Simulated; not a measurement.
**HfMg3: a listed cell, distorted in several ways**

Method: DFT PBEsol, scalar-relativistic, plane waves, PAW.

### Step 1. Starting point

It takes space group Fm-3m (No. 225, cubic). Conventional cell: a = 7.042 Å, b = 7.042 Å, c = 7.042 Å, α = 90.00°, β = 90.00°, γ = 90.00°. Around Mg (site symmetry m-3m) lie 8 Mg at 3.05 Å. Around Mg (site symmetry -43m) lie 4 Mg at 3.05 Å and 4 Hf at 3.05 Å. Around Hf (site symmetry m-3m) lie 8 Mg at 3.05 Å.

As a file:

```cif
data_structure
_symmetry_space_group_name_H-M 'P 1'
_symmetry_Int_Tables_number 1
_cell_length_a 4.9795
_cell_length_b 4.9795
_cell_length_c 4.9795
_cell_angle_alpha 60.000
_cell_angle_beta 60.000
_cell_angle_gamma 60.000
_cell_volume 87.31
loop_
_atom_site_label
_atom_site_type_symbol
_atom_site_fract_x
_atom_site_fract_y
_atom_site_fract_z
_atom_site_occupancy
Mg1 Mg 0.00000 0.00000 0.00000 1
Mg2 Mg 0.25000 0.25000 0.25000 1
Mg3 Mg 0.75000 0.75000 0.75000 1
Hf1 Hf 0.50000 0.50000 0.50000 1
```

The structure comes from the Materials Project (structure only).

### Step 2. One element swapped: Mg → Cd, probe on a coarse mesh

Against the listed cell: Cd takes all sites of Mg, and lengths are scaled by 1.009 as a first guess of the size; strain xx, yy, zz, yz, xz, xy = -2.0, -2.0, -2.0, +0.0, +0.0, +0.0 %.

Contents of input.yaml:

```yaml
crystal:
  lattice:
    - [0.0, 3.480608179, 3.480608179]
    - [3.480608179, 0.0, 3.480608179]
    - [3.480608179, 3.480608179, 0.0]
  atoms:
    - { symbol: Cd, position: [0.0, 0.0, 0.0] }
    - { symbol: Cd, position: [0.25, 0.25, 0.25] }
    - { symbol: Cd, position: [0.75, 0.75, 0.75] }
    - { symbol: Hf, position: [0.5, 0.5, 0.5] }
basis:
  ecutwfc: 420
kpoints:
  mp_grid: { grid: [4, 4, 4] }
hamiltonian:
  xc: pbesol
scf:
  occupations: { method: gaussian, width: 0.1 }
output:
  forces: true
  stress: true
  eigenvalues: true
```

Launch:

```sh
$ dft run input.yaml --threads 1 --pin off --max-ram 1331MiB --backend cpu --events-out ev --progress --plain --runs-dir out
```

**Question.** How long does this run take on 1 thread of an x86-64 CPU, shared host, and how much memory does it need?

About 4.5 s, with a peak of 0.38 GiB.
